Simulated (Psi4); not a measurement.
# BCl2F (dichlorofluoroborane) at CAM-B3LYP/6-311+G(d,p)

What is the vertical ionisation energy of BCl2F (dichlorofluoroborane) at CAM-B3LYP/6-311+G**? 

The calculation is run with Psi4 1.11.

2 further runs of the same task are left out: 2 set aside as unsound or not needed.

**1. The system as given**

BCl2F has 4 atoms, charge 0, and is taken as a singlet. As SMILES, `FB(Cl)Cl`. The shape is that of a PBE0-D4/def2-TZVP optimisation.

Bond lengths: F1–B2 1.310 Å, B2–Cl3 1.739 Å, B2–Cl4 1.739 Å. Angles: F1–B2–Cl3 119.3°, F1–B2–Cl4 119.3°, Cl3–B2–Cl4 121.5°.

**2. A single-point energy at CAM-B3LYP/6-311+G(d,p)**

File input.inp:

```
memory 2200 mb

molecule mol {
  0 1
  F      0.114370    -1.165320    -0.781190
  B      0.007910    -0.080610    -0.054040
  Cl    -1.549540     0.373780     0.571420
  Cl     1.427260     0.872140     0.263810
  symmetry c1
}

set globals {
  basis                6-311+G**
  puream               true
  e_convergence        1e-09
  d_convergence        1e-08
  scf_type             pk
  dft_radial_points    99
  dft_spherical_points 590
}

result, w = energy("cam-b3lyp", return_wfn=True)
oeprop(w, "QUADRUPOLE", "MAYER_INDICES", "DIPOLE", title="CAM-B3LYP")
```

Started as:

```sh
psi4 input.inp input.out -n 1
```

input.out:

```text
[...]
  Running in c1 symmetry.
[...]
  Nuclear repulsion =  181.669072785720459
[...]
  Multiplicity = 1
[...]
  Nalpha       = 24
  Nbeta        = 24
[...]
    Number of basis functions: 104
[...]
   @RKS iter   1: -1045.22156397981757   -2.56229e-01   4.42124e-03 DIIS/ADIIS
[...]
   @RKS iter  11: -1045.28486193572303   -1.13687e-12   1.83538e-09 DIIS
[...]
    Orbital Energies [Eh]
    ---------------------
    Doubly Occupied:
       1A   -101.647202     2A   -101.647201     3A    -24.802425
       4A     -9.565956     5A     -9.565925     6A     -7.329098
       7A     -7.329097     8A     -7.323549     9A     -7.323548
      10A     -7.321747    11A     -7.321746    12A     -6.989330
      13A     -1.346793    14A     -0.970777    15A     -0.939032
      16A     -0.672732    17A     -0.595856    18A     -0.582920
      19A     -0.573267    20A     -0.478966    21A     -0.451703
      22A     -0.437735    23A     -0.416958    24A     -0.400482
[...]
  @RKS Final Energy: -1045.28486193572303
   => Energetics <=
    Nuclear Repulsion Energy =            181.6690727857204593
    One-Electron Energy =               -1804.4629652096566588
    Two-Electron Energy =                 631.5831710619568184
    DFT Exchange-Correlation Energy =     -54.0741405737437830
    Empirical Dispersion Energy =           0.0000000000000000
    VV10 Nonlocal Energy =                  0.0000000000000000
    Total Energy =                      -1045.2848619357230291
[...]
 Multipole Moments:
 ------------------------------------------------------------------------------------
     Multipole            Electronic (a.u.)      Nuclear  (a.u.)        Total (a.u.)
 ------------------------------------------------------------------------------------
 L = 1.  Multiply by 2.5417464519 to convert [e a0] to [Debye]
 Dipole X            :          0.0701388           -0.0786930           -0.0085541
 Dipole Y            :         -0.7146699            0.8018151            0.0871453
 Dipole Z            :         -0.4790980            0.5375133            0.0584153
 Magnitude           :                                                    0.1052607
 L = 2.  Multiply by 1.3450342976 to convert [e a0^2] to [Debye ang]
 Quadrupole XX       :       -296.5922179          269.7771525          -26.8150653
 Quadrupole XY       :        -36.9104111           36.8832108           -0.0272003
[...]
```

Wall time 9.3 s (1 thread of Intel Xeon 6975P-C (Granite Rapids), shared host); peak memory 1.1 GiB.

**3. The doublet cation at the same level**

File calc.dat:

```
memory 2200 mb

molecule geom {
  1 2
  F      0.114370    -1.165320    -0.781190
  B      0.007910    -0.080610    -0.054040
  Cl    -1.549540     0.373780     0.571420
  Cl     1.427260     0.872140     0.263810
  units angstrom
  symmetry c1
  no_reorient
  no_com
}

set {
  basis 6-311+G**
  reference uks
  puream true
  e_convergence 1e-09
  d_convergence 1e-08
  scf_type pk
  dft_radial_points 99
  dft_spherical_points 590
  maxiter 100
}

energy_value = energy("cam-b3lyp")
```

Started as:

```sh
psi4 -i calc.dat -o calc.out -n 1
```

calc.out:

```text
[...]
  Running in c1 symmetry.
[...]
  Nuclear repulsion =  181.669072785720488
[...]
  Multiplicity = 2
[...]
  Nalpha       = 24
  Nbeta        = 23
[...]
    Number of basis functions: 104
[...]
   @UKS iter   1: -1044.78577047554359    1.79565e-01   3.90278e-03 DIIS/ADIIS
[...]
   @UKS iter  14: -1044.83817185268185   -7.73070e-12   7.91500e-09 DIIS
[...]
   @S^2 Observed:                7.568266302E-01
[...]
    Orbital Energies [Eh]
    ---------------------
    Alpha Occupied:
       1A   -101.955083     2A   -101.955082     3A    -25.025348
       4A     -9.869458     5A     -9.869426     6A     -7.636105
       7A     -7.636105     8A     -7.629085     9A     -7.629084
      10A     -7.623316    11A     -7.623314    12A     -7.238427
      13A     -1.565341    14A     -1.257369    15A     -1.227640
      16A     -0.897640    17A     -0.838913    18A     -0.834910
      19A     -0.801489    20A     -0.730501    21A     -0.727718
      22A     -0.710843    23A     -0.699726    24A     -0.686743
    Alpha Virtual:
      25A     -0.234335    26A     -0.165411    27A     -0.127531
[...]
  @UKS Final Energy: -1044.83817185268185
   => Energetics <=
    Nuclear Repulsion Energy =            181.6690727857204877
    One-Electron Energy =               -1791.3868897486199785
    Two-Electron Energy =                 618.7207671923557655
    DFT Exchange-Correlation Energy =     -53.8411220821381420
    Empirical Dispersion Energy =           0.0000000000000000
    VV10 Nonlocal Energy =                  0.0000000000000000
    Total Energy =                      -1044.8381718526818531
[...]
 Multipole Moments:
 ------------------------------------------------------------------------------------
     Multipole            Electronic (a.u.)      Nuclear  (a.u.)        Total (a.u.)
 ------------------------------------------------------------------------------------
 L = 1.  Multiply by 2.5417464519 to convert [e a0] to [Debye]
 Dipole X            :          1.8156012           -1.9083966           -0.0927955
 Dipole Y            :        -18.4992284           19.4447338            0.9455055
 Dipole Z            :        -12.4014949           13.0353308            0.6338359
 Magnitude           :                                                    1.1420768
[...]
```

Run time: 16 s. Hardware: 1 thread of Intel Xeon 6975P-C (Granite Rapids), shared host; peak memory 1.1 GiB.

**4. Results**

At CAM-B3LYP/6-311+G**:

| quantity | value |
| --- | --- |
| singlet BCl2F: total energy | -1045.28486 Eh |
| singlet BCl2F: dipole moment | 0.27 D |
| singlet BCl2F: HOMO energy | -10.90 eV |
| singlet BCl2F: LUMO energy | 0.03 eV |
| singlet BCl2F: HOMO–LUMO gap | 10.93 eV |
| doublet cation: total energy | -1044.83817 Eh |
| doublet cation: HOMO energy (highest over α and β) | -17.72 eV |
| doublet cation: LUMO energy (lowest over α and β) | -13.43 eV |
| doublet cation: ⟨S²⟩ | 0.757 |
| vertical ionisation energy (to the doublet cation) | 12.155 eV |

In words: The vertical ionisation energy comes to 12.16 eV (1173 kJ/mol). The negative HOMO energy of the first species, 10.90 eV, lies 1.26 eV below that difference.
